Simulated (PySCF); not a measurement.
# CH7FSSi2: the cost of one run

Computed with PySCF 2.14.0, with density-fitted response routines of our own, on a single molecule in the gas phase. Atoms count from 0, in the outputs and in this text.

## 1. The starting structure

12 atoms, charge 0, multiplicity 1; geometry from: GFN2-xTB. The atoms were then displaced at random by about 0.01 Å, so the start is not that level's minimum.

Bonds of the start (Å): F0–Si1 1.63, Si1–S2 2.14, S2–C3 1.79, C3–Si4 1.93, Si1–H5 1.45, Si1–H6 1.44, C3–H7 1.10, C3–H8 1.09, Si4–H9 1.46, Si4–H10 1.45, Si4–H11 1.46.

## 2. Relaxing the molecule at PBE0-D3(BJ)/def2-SVP

What the job is given:

```
{"job": {"xc": "PBE0", "basis": "def2-SVP", "d3": "d3bj", "grid": 1, "shake": 0.01, "kind": "geom"}, "charge": 0, "multiplicity": 1}
F      1.855570    -1.595020     0.529750
Si     2.105020    -0.212770    -0.291210
S      0.852080     1.304280     0.543670
C     -0.606450     0.366720     0.995270
Si    -1.787080     0.067380    -0.505390
H      3.475240     0.173840    -0.026720
H      1.759810    -0.551250    -1.651460
H     -1.111260     0.983220     1.749090
H     -0.324870    -0.554500     1.495320
H     -2.117770     1.367680    -1.071960
H     -1.092870    -0.765360    -1.463000
H     -2.967730    -0.612500     0.015280
```

Command:

```sh
$ OMP_NUM_THREADS=1 python probes_run.py task.json out
```

One launch serves the whole session: the jobs run in the order shown.

Q: Estimate the wall time and peak memory of this first job on 1 thread of Arm Neoverse V1, shared host.

About 47 s, with a peak of 0.48 GiB.
